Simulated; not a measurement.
# ZrVSe2: the cost of one run

Program: an electronic-structure code. Level of theory: DFT PBE, scalar-relativistic, plane waves, PAW. These are calculated values, not measurements.

**1. The structure to begin with**

It takes space group P4/mmm (No. 123, tetragonal). The conventional cell has a = 4.579 Å, b = 4.579 Å, c = 3.948 Å, α = 90.00°, β = 90.00°, γ = 90.00°. Zr (site symmetry 4/mmm) is surrounded by 8 Se at 3.02 Å. Around V (site symmetry 4/mmm) lie 4 Se at 2.29 Å. Around Se (site symmetry mmm) lie 2 V at 2.29 Å and 4 Zr at 3.02 Å.

As a file:

```
CELL_PARAMETERS angstrom
4.57937 0.00000 0.00000
0.00000 4.57937 0.00000
0.00000 0.00000 3.94797
ATOMIC_POSITIONS crystal
Zr 0.50000 0.50000 0.50000
V 0.00000 0.00000 0.00000
Se 0.50000 0.00000 0.00000
Se 0.00000 0.50000 0.00000
```

The cell is invented: species swapped into a database cell of CaFeO2 (P4/mmm, No. 123), with Zr on the Ca sites, V on the Fe sites and Se on the O sites. Lengths come from tabulated atomic sizes and are only a guess.

**2. Probe: one point on a coarse mesh**

input.yaml reads:

```yaml
crystal:
  lattice:
    - [4.57937306, 0.0, 0.0]
    - [0.0, 4.57937306, 0.0]
    - [0.0, 0.0, 3.94797169]
  atoms:
    - { symbol: Zr, position: [0.5, 0.5, 0.5] }
    - { symbol: V, position: [0.0, 0.0, 0.0], spin: 2.0 }
    - { symbol: Se, position: [0.5, 0.0, 0.0] }
    - { symbol: Se, position: [0.0, 0.5, 0.0] }
basis:
  ecutwfc: 420
kpoints:
  mp_grid: { grid: [4, 4, 4] }
hamiltonian:
  xc: pbe
scf:
  occupations: { method: gaussian, width: 0.1 }
  lower_state_search: "off"
output:
  forces: true
  stress: true
  eigenvalues: true
  populations: true
magnetization:
  spin_polarized: true
```

The run is started by

```
$ dft run input.yaml --threads 1 --pin off --max-ram 2560MiB --backend cpu --events-out ev --progress --plain --runs-dir out
```

What time and memory should one allow on 1 thread of AMD EPYC 9R45 (Zen 5), shared host?

About 7.7 s, with a peak of 0.48 GiB.
